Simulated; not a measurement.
# Si (silicon supercell): relaxing the atoms and single point, part 2 of 3

The task, for Si (silicon supercell): 3 runs in a chain (relaxing the atoms and single point).

DFT PBE, scalar-relativistic, plane waves, PAW, and further levels as typed in the inputs.

### Step 2. Relaxing the atoms: Si (silicon supercell), no spin

input.yaml

```yaml
crystal:
  lattice:
    - [16.293, 0.0, 0.0]
    - [0.0, 16.293, 0.0]
    - [0.0, 0.0, 16.293]
  atoms:
    - { symbol: Si, position: [0.0, 0.0, 0.0] }
    - { symbol: Si, position: [0.08333333, 0.08333333, 0.08333333] }
    - { symbol: Si, position: [0.08333333, 0.91666667, 0.91666667] }
    - { symbol: Si, position: [0.91666667, 0.08333333, 0.91666667] }
    - { symbol: Si, position: [0.91666667, 0.91666667, 0.08333333] }
    - { symbol: Si, position: [0.0, 0.16666667, 0.16666667] }
    - { symbol: Si, position: [0.0, 0.16666667, 0.83333333] }
    - { symbol: Si, position: [0.0, 0.83333333, 0.16666667] }
    - { symbol: Si, position: [0.0, 0.83333333, 0.83333333] }
    - { symbol: Si, position: [0.16666667, 0.0, 0.16666667] }
    - { symbol: Si, position: [0.16666667, 0.0, 0.83333333] }
    - { symbol: Si, position: [0.83333333, 0.0, 0.16666667] }
    - { symbol: Si, position: [0.83333333, 0.0, 0.83333333] }
    - { symbol: Si, position: [0.16666667, 0.16666667, 0.0] }
    - { symbol: Si, position: [0.16666667, 0.83333333, 0.0] }
    - { symbol: Si, position: [0.83333333, 0.16666667, 0.0] }
    - { symbol: Si, position: [0.83333333, 0.83333333, 0.0] }
    - { symbol: Si, position: [0.08333333, 0.08333333, 0.75] }
    - { symbol: Si, position: [0.08333333, 0.75, 0.08333333] }
    - { symbol: Si, position: [0.75, 0.08333333, 0.08333333] }
    - { symbol: Si, position: [0.08333333, 0.25, 0.91666667] }
    - { symbol: Si, position: [0.08333333, 0.91666667, 0.25] }
    - { symbol: Si, position: [0.75, 0.91666667, 0.91666667] }
    - { symbol: Si, position: [0.25, 0.08333333, 0.91666667] }
    - { symbol: Si, position: [0.91666667, 0.08333333, 0.25] }
    - { symbol: Si, position: [0.91666667, 0.75, 0.91666667] }
    - { symbol: Si, position: [0.25, 0.91666667, 0.08333333] }
    - { symbol: Si, position: [0.91666667, 0.25, 0.08333333] }
    - { symbol: Si, position: [0.91666667, 0.91666667, 0.75] }
    - { symbol: Si, position: [0.0, 0.0, 0.33333333] }
    - { symbol: Si, position: [0.0, 0.0, 0.66666667] }
    - { symbol: Si, position: [0.0, 0.33333333, 0.0] }
    - { symbol: Si, position: [0.0, 0.66666667, 0.0] }
    - { symbol: Si, position: [0.33333333, 0.0, 0.0] }
    - { symbol: Si, position: [0.66666667, 0.0, 0.0] }
    - { symbol: Si, position: [0.08333333, 0.75, 0.75] }
    - { symbol: Si, position: [0.75, 0.08333333, 0.75] }
    - { symbol: Si, position: [0.75, 0.75, 0.08333333] }
    - { symbol: Si, position: [0.08333333, 0.25, 0.25] }
    - { symbol: Si, position: [0.75, 0.25, 0.91666667] }
    - { symbol: Si, position: [0.75, 0.91666667, 0.25] }
    - { symbol: Si, position: [0.25, 0.08333333, 0.25] }
    - { symbol: Si, position: [0.25, 0.75, 0.91666667] }
    - { symbol: Si, position: [0.91666667, 0.75, 0.25] }
    - { symbol: Si, position: [0.25, 0.25, 0.08333333] }
    - { symbol: Si, position: [0.25, 0.91666667, 0.75] }
    - { symbol: Si, position: [0.91666667, 0.25, 0.75] }
    - { symbol: Si, position: [0.33333333, 0.16666667, 0.16666667] }
    - { symbol: Si, position: [0.33333333, 0.16666667, 0.83333333] }
    - { symbol: Si, position: [0.33333333, 0.83333333, 0.16666667] }
    - { symbol: Si, position: [0.33333333, 0.83333333, 0.83333333] }
    - { symbol: Si, position: [0.66666667, 0.16666667, 0.16666667] }
    - { symbol: Si, position: [0.66666667, 0.16666667, 0.83333333] }
    - { symbol: Si, position: [0.66666667, 0.83333333, 0.16666667] }
    - { symbol: Si, position: [0.66666667, 0.83333333, 0.83333333] }
    - { symbol: Si, position: [0.16666667, 0.33333333, 0.16666667] }
    - { symbol: Si, position: [0.16666667, 0.33333333, 0.83333333] }
    - { symbol: Si, position: [0.16666667, 0.66666667, 0.16666667] }
    - { symbol: Si, position: [0.16666667, 0.66666667, 0.83333333] }
    - { symbol: Si, position: [0.83333333, 0.33333333, 0.16666667] }
    - { symbol: Si, position: [0.83333333, 0.33333333, 0.83333333] }
    - { symbol: Si, position: [0.83333333, 0.66666667, 0.16666667] }
    - { symbol: Si, position: [0.83333333, 0.66666667, 0.83333333] }
    - { symbol: Si, position: [0.16666667, 0.16666667, 0.33333333] }
    - { symbol: Si, position: [0.16666667, 0.16666667, 0.66666667] }
    - { symbol: Si, position: [0.16666667, 0.83333333, 0.33333333] }
    - { symbol: Si, position: [0.16666667, 0.83333333, 0.66666667] }
    - { symbol: Si, position: [0.83333333, 0.16666667, 0.33333333] }
    - { symbol: Si, position: [0.83333333, 0.16666667, 0.66666667] }
    - { symbol: Si, position: [0.83333333, 0.83333333, 0.33333333] }
    - { symbol: Si, position: [0.83333333, 0.83333333, 0.66666667] }
    - { symbol: Si, position: [0.08333333, 0.08333333, 0.41666667] }
    - { symbol: Si, position: [0.08333333, 0.41666667, 0.08333333] }
    - { symbol: Si, position: [0.41666667, 0.08333333, 0.08333333] }
    - { symbol: Si, position: [0.75, 0.75, 0.75] }
    - { symbol: Si, position: [0.08333333, 0.58333333, 0.91666667] }
    - { symbol: Si, position: [0.08333333, 0.91666667, 0.58333333] }
    - { symbol: Si, position: [0.41666667, 0.91666667, 0.91666667] }
    - { symbol: Si, position: [0.75, 0.25, 0.25] }
    - { symbol: Si, position: [0.25, 0.75, 0.25] }
    - { symbol: Si, position: [0.58333333, 0.08333333, 0.91666667] }
    - { symbol: Si, position: [0.91666667, 0.08333333, 0.58333333] }
    - { symbol: Si, position: [0.91666667, 0.41666667, 0.91666667] }
    - { symbol: Si, position: [0.25, 0.25, 0.75] }
    - { symbol: Si, position: [0.58333333, 0.91666667, 0.08333333] }
    - { symbol: Si, position: [0.91666667, 0.58333333, 0.08333333] }
    - { symbol: Si, position: [0.91666667, 0.91666667, 0.41666667] }
    - { symbol: Si, position: [0.0, 0.33333333, 0.33333333] }
    - { symbol: Si, position: [0.0, 0.33333333, 0.66666667] }
    - { symbol: Si, position: [0.0, 0.66666667, 0.33333333] }
    - { symbol: Si, position: [0.0, 0.66666667, 0.66666667] }
    - { symbol: Si, position: [0.33333333, 0.0, 0.33333333] }
    - { symbol: Si, position: [0.33333333, 0.0, 0.66666667] }
    - { symbol: Si, position: [0.33333333, 0.33333333, 0.0] }
    - { symbol: Si, position: [0.33333333, 0.66666667, 0.0] }
    - { symbol: Si, position: [0.66666667, 0.0, 0.33333333] }
    - { symbol: Si, position: [0.66666667, 0.0, 0.66666667] }
    - { symbol: Si, position: [0.66666667, 0.33333333, 0.0] }
    - { symbol: Si, position: [0.66666667, 0.66666667, 0.0] }
    - { symbol: Si, position: [0.08333333, 0.41666667, 0.75] }
    - { symbol: Si, position: [0.08333333, 0.75, 0.41666667] }
    - { symbol: Si, position: [0.41666667, 0.08333333, 0.75] }
    - { symbol: Si, position: [0.41666667, 0.75, 0.08333333] }
    - { symbol: Si, position: [0.75, 0.08333333, 0.41666667] }
    - { symbol: Si, position: [0.75, 0.41666667, 0.08333333] }
    - { symbol: Si, position: [0.08333333, 0.25, 0.58333333] }
    - { symbol: Si, position: [0.08333333, 0.58333333, 0.25] }
    - { symbol: Si, position: [0.41666667, 0.25, 0.91666667] }
    - { symbol: Si, position: [0.41666667, 0.91666667, 0.25] }
    - { symbol: Si, position: [0.75, 0.58333333, 0.91666667] }
    - { symbol: Si, position: [0.75, 0.91666667, 0.58333333] }
    - { symbol: Si, position: [0.25, 0.08333333, 0.58333333] }
    - { symbol: Si, position: [0.25, 0.41666667, 0.91666667] }
    - { symbol: Si, position: [0.58333333, 0.08333333, 0.25] }
    - { symbol: Si, position: [0.58333333, 0.75, 0.91666667] }
    - { symbol: Si, position: [0.91666667, 0.41666667, 0.25] }
    - { symbol: Si, position: [0.91666667, 0.75, 0.58333333] }
    - { symbol: Si, position: [0.25, 0.58333333, 0.08333333] }
    - { symbol: Si, position: [0.25, 0.91666667, 0.41666667] }
    - { symbol: Si, position: [0.58333333, 0.25, 0.08333333] }
    - { symbol: Si, position: [0.58333333, 0.91666667, 0.75] }
    - { symbol: Si, position: [0.91666667, 0.25, 0.41666667] }
    - { symbol: Si, position: [0.91666667, 0.58333333, 0.75] }
    - { symbol: Si, position: [0.0, 0.16666667, 0.5] }
    - { symbol: Si, position: [0.0, 0.5, 0.16666667] }
    - { symbol: Si, position: [0.0, 0.5, 0.83333333] }
    - { symbol: Si, position: [0.0, 0.83333333, 0.5] }
    - { symbol: Si, position: [0.16666667, 0.0, 0.5] }
    - { symbol: Si, position: [0.5, 0.0, 0.16666667] }
    - { symbol: Si, position: [0.5, 0.0, 0.83333333] }
    - { symbol: Si, position: [0.83333333, 0.0, 0.5] }
    - { symbol: Si, position: [0.16666667, 0.5, 0.0] }
    - { symbol: Si, position: [0.5, 0.16666667, 0.0] }
    - { symbol: Si, position: [0.5, 0.83333333, 0.0] }
    - { symbol: Si, position: [0.83333333, 0.5, 0.0] }
    - { symbol: Si, position: [0.41666667, 0.75, 0.75] }
    - { symbol: Si, position: [0.75, 0.41666667, 0.75] }
    - { symbol: Si, position: [0.75, 0.75, 0.41666667] }
    - { symbol: Si, position: [0.41666667, 0.25, 0.25] }
    - { symbol: Si, position: [0.75, 0.25, 0.58333333] }
    - { symbol: Si, position: [0.75, 0.58333333, 0.25] }
    - { symbol: Si, position: [0.25, 0.41666667, 0.25] }
    - { symbol: Si, position: [0.25, 0.75, 0.58333333] }
    - { symbol: Si, position: [0.58333333, 0.75, 0.25] }
    - { symbol: Si, position: [0.25, 0.25, 0.41666667] }
    - { symbol: Si, position: [0.25, 0.58333333, 0.75] }
    - { symbol: Si, position: [0.58333333, 0.25, 0.75] }
    - { symbol: Si, position: [0.33333333, 0.33333333, 0.33333333] }
    - { symbol: Si, position: [0.33333333, 0.33333333, 0.66666667] }
    - { symbol: Si, position: [0.33333333, 0.66666667, 0.33333333] }
    - { symbol: Si, position: [0.33333333, 0.66666667, 0.66666667] }
    - { symbol: Si, position: [0.66666667, 0.33333333, 0.33333333] }
    - { symbol: Si, position: [0.66666667, 0.33333333, 0.66666667] }
    - { symbol: Si, position: [0.66666667, 0.66666667, 0.33333333] }
    - { symbol: Si, position: [0.66666667, 0.66666667, 0.66666667] }
    - { symbol: Si, position: [0.08333333, 0.41666667, 0.41666667] }
    - { symbol: Si, position: [0.41666667, 0.08333333, 0.41666667] }
    - { symbol: Si, position: [0.41666667, 0.41666667, 0.08333333] }
    - { symbol: Si, position: [0.08333333, 0.58333333, 0.58333333] }
    - { symbol: Si, position: [0.41666667, 0.58333333, 0.91666667] }
    - { symbol: Si, position: [0.41666667, 0.91666667, 0.58333333] }
    - { symbol: Si, position: [0.58333333, 0.08333333, 0.58333333] }
    - { symbol: Si, position: [0.58333333, 0.41666667, 0.91666667] }
    - { symbol: Si, position: [0.91666667, 0.41666667, 0.58333333] }
    - { symbol: Si, position: [0.58333333, 0.58333333, 0.08333333] }
    - { symbol: Si, position: [0.58333333, 0.91666667, 0.41666667] }
    - { symbol: Si, position: [0.91666667, 0.58333333, 0.41666667] }
    - { symbol: Si, position: [0.33333333, 0.16666667, 0.5] }
    - { symbol: Si, position: [0.33333333, 0.5, 0.16666667] }
    - { symbol: Si, position: [0.33333333, 0.5, 0.83333333] }
    - { symbol: Si, position: [0.33333333, 0.83333333, 0.5] }
    - { symbol: Si, position: [0.66666667, 0.16666667, 0.5] }
    - { symbol: Si, position: [0.66666667, 0.5, 0.16666667] }
    - { symbol: Si, position: [0.66666667, 0.5, 0.83333333] }
    - { symbol: Si, position: [0.66666667, 0.83333333, 0.5] }
    - { symbol: Si, position: [0.16666667, 0.33333333, 0.5] }
    - { symbol: Si, position: [0.16666667, 0.66666667, 0.5] }
    - { symbol: Si, position: [0.5, 0.33333333, 0.16666667] }
    - { symbol: Si, position: [0.5, 0.33333333, 0.83333333] }
    - { symbol: Si, position: [0.5, 0.66666667, 0.16666667] }
    - { symbol: Si, position: [0.5, 0.66666667, 0.83333333] }
    - { symbol: Si, position: [0.83333333, 0.33333333, 0.5] }
    - { symbol: Si, position: [0.83333333, 0.66666667, 0.5] }
    - { symbol: Si, position: [0.16666667, 0.5, 0.33333333] }
    - { symbol: Si, position: [0.16666667, 0.5, 0.66666667] }
    - { symbol: Si, position: [0.5, 0.16666667, 0.33333333] }
    - { symbol: Si, position: [0.5, 0.16666667, 0.66666667] }
    - { symbol: Si, position: [0.5, 0.83333333, 0.33333333] }
    - { symbol: Si, position: [0.5, 0.83333333, 0.66666667] }
    - { symbol: Si, position: [0.83333333, 0.5, 0.33333333] }
    - { symbol: Si, position: [0.83333333, 0.5, 0.66666667] }
    - { symbol: Si, position: [0.41666667, 0.41666667, 0.75] }
    - { symbol: Si, position: [0.41666667, 0.75, 0.41666667] }
    - { symbol: Si, position: [0.75, 0.41666667, 0.41666667] }
    - { symbol: Si, position: [0.41666667, 0.25, 0.58333333] }
    - { symbol: Si, position: [0.41666667, 0.58333333, 0.25] }
    - { symbol: Si, position: [0.75, 0.58333333, 0.58333333] }
    - { symbol: Si, position: [0.25, 0.41666667, 0.58333333] }
    - { symbol: Si, position: [0.58333333, 0.41666667, 0.25] }
    - { symbol: Si, position: [0.58333333, 0.75, 0.58333333] }
    - { symbol: Si, position: [0.25, 0.58333333, 0.41666667] }
    - { symbol: Si, position: [0.58333333, 0.25, 0.41666667] }
    - { symbol: Si, position: [0.58333333, 0.58333333, 0.75] }
    - { symbol: Si, position: [0.0, 0.5, 0.5] }
    - { symbol: Si, position: [0.5, 0.0, 0.5] }
    - { symbol: Si, position: [0.5, 0.5, 0.0] }
    - { symbol: Si, position: [0.41666667, 0.41666667, 0.41666667] }
    - { symbol: Si, position: [0.41666667, 0.58333333, 0.58333333] }
    - { symbol: Si, position: [0.58333333, 0.41666667, 0.58333333] }
    - { symbol: Si, position: [0.58333333, 0.58333333, 0.41666667] }
    - { symbol: Si, position: [0.33333333, 0.5, 0.5] }
    - { symbol: Si, position: [0.66666667, 0.5, 0.5] }
    - { symbol: Si, position: [0.5, 0.33333333, 0.5] }
    - { symbol: Si, position: [0.5, 0.66666667, 0.5] }
    - { symbol: Si, position: [0.5, 0.5, 0.33333333] }
    - { symbol: Si, position: [0.5, 0.5, 0.66666667] }
scf:
  occupations: { method: fixed }
output:
  forces: true
  stress: false
kpoints:
  mp_grid: { grid: [1, 1, 1] }
hamiltonian:
  xc: pbe
relax:
  f_tol: 0.005
  max_steps: 60
```

The run is started by

```sh
$ dft run input.yaml --threads 16 --pin off --max-ram 57344MiB --backend cpu --events-out ev --progress --plain --runs-dir out
```

The log of the run (excerpt; [...] marks lines left out):

```text
Warning: RAYON_NUM_THREADS=16 ignored (pool sized by the plan → 16); use --threads N
[...]
Pseudopotentials: kind: paw
Pseudopotential: Si, paw, valence charge 4, recommended cutoff 420 eV (normal), Si.paw
Functional definition: PBE
[...]
Crystal: 216 atoms, lattice volume = 4325.170 Å³
Basis set: ecut = 420 eV, 84727 PW (Γ), exchange–correlation on 240×240×240 points (8 copies of the dense FFT grid, shifted against one another)
Bands: 648, of which v1, the nominal top of the filled ones, is band 432 counted from 1 (431 counted from 0)
Symmetry: 5184 space group operations
Space group: Fd-3m (ITA 227), of the structure as read, at distance tolerance 1.6e-4 Å
k-points: 1
[...]
    - { symbol: Si, position: [0.0, 0.5, 0.5] }
    - { symbol: Si, position: [0.5, 0.0, 0.5] }
    - { symbol: Si, position: [0.5, 0.5, 0.0] }
    - { symbol: Si, position: [0.4166666666666667, 0.4166666666666667, 0.4166666666666667] }
    - { symbol: Si, position: [0.4166666666666667, 0.5833333333333334, 0.5833333333333334] }
    - { symbol: Si, position: [0.5833333333333334, 0.4166666666666667, 0.5833333333333334] }
    - { symbol: Si, position: [0.5833333333333334, 0.5833333333333334, 0.4166666666666667] }
    - { symbol: Si, position: [0.3333333333333333, 0.5, 0.5] }
    - { symbol: Si, position: [0.6666666666666666, 0.5, 0.5] }
    - { symbol: Si, position: [0.5, 0.3333333333333333, 0.5] }
    - { symbol: Si, position: [0.5, 0.6666666666666666, 0.5] }
    - { symbol: Si, position: [0.5, 0.5, 0.3333333333333333] }
    - { symbol: Si, position: [0.5, 0.5, 0.6666666666666666] }
```

Wall time 17 s (16 threads of Arm Neoverse V2, shared host); peak memory 6.2 GiB.

[end of part 2 of 3]
